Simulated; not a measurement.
# YCoSi2: the cost of one run

Computed with an electronic-structure code (DFT PBE, scalar-relativistic, plane waves, PAW, unless a step's input says otherwise).

## (1) The structure to begin with

It takes space group P6_3/mmc (No. 194, hexagonal). Conventional cell: a = 3.181 Å, b = 3.181 Å, c = 14.237 Å, α = 90.00°, β = 90.00°, γ = 120.00°. Around Y (site symmetry -3m) lie 6 Si at 2.21 Å. Around Co (site symmetry -6m2) lie 6 Si at 2.97 Å and 6 Co at 3.18 Å. Si (site symmetry 3m) is surrounded by 3 Y at 2.21 Å and 3 Co at 2.97 Å.

As a file:

```cif
data_structure
_symmetry_space_group_name_H-M 'P6_3/mmc'
_symmetry_Int_Tables_number 194
_cell_length_a 3.1812
_cell_length_b 3.1812
_cell_length_c 14.2375
_cell_angle_alpha 90.000
_cell_angle_beta 90.000
_cell_angle_gamma 120.000
_cell_volume 124.78
loop_
_atom_site_label
_atom_site_type_symbol
_atom_site_symmetry_multiplicity
_atom_site_Wyckoff_symbol
_atom_site_fract_x
_atom_site_fract_y
_atom_site_fract_z
_atom_site_occupancy
Y1 Y 2 a 0.00000 0.00000 0.50000 1
Co1 Co 2 d 0.33333 0.66667 0.75000 1
Si1 Si 4 f 0.33333 0.66667 0.41400 1
```

(A quick probe on a coarse mesh, which set the mesh and smearing, is not shown.)

## (3) A loose first relaxation

Contents of input.yaml:

```yaml
crystal:
  lattice:
    - [3.1811906699, 0.0, 0.0]
    - [-1.5905953349, 2.7549919344, 0.0]
    - [0.0, 0.0, 14.2374967043]
  atoms:
    - { symbol: "Y", position: [0.0, 0.0, 0.5] }
    - { symbol: "Y", position: [0.0, 0.0, 0.0] }
    - { symbol: Co, position: [0.3333333333, 0.6666666667, 0.75], spin: 1.99 }
    - { symbol: Co, position: [0.6666666667, 0.3333333333, 0.25], spin: 1.99 }
    - { symbol: Si, position: [0.3333333333, 0.6666666667, 0.414] }
    - { symbol: Si, position: [0.6666666667, 0.3333333333, 0.914] }
    - { symbol: Si, position: [0.6666666667, 0.3333333333, 0.586] }
    - { symbol: Si, position: [0.3333333333, 0.6666666667, 0.086] }
basis:
  ecutwfc: 420
kpoints:
  mp_grid: { grid: [6, 6, 2] }
hamiltonian:
  xc: pbe
scf:
  occupations: { method: gaussian, width: 0.1 }
  lower_state_search: "off"
output:
  forces: true
  stress: true
  eigenvalues: true
  populations: true
magnetization:
  spin_polarized: true
relax:
  adjacent_minimum: "off"
  f_tol: 0.04
  max_steps: 70
  cell: { stress_tol: 0.4 }
```

On the command line:

```sh
dft run input.yaml --threads 1 --pin off --max-ram 2560MiB --backend cpu --events-out ev --progress --plain --runs-dir out
```

**Question.** How long does this run take on 1 thread of Arm Neoverse V2, shared host, and how much memory does it need?

About 5.5 min, with a peak of 0.71 GiB.
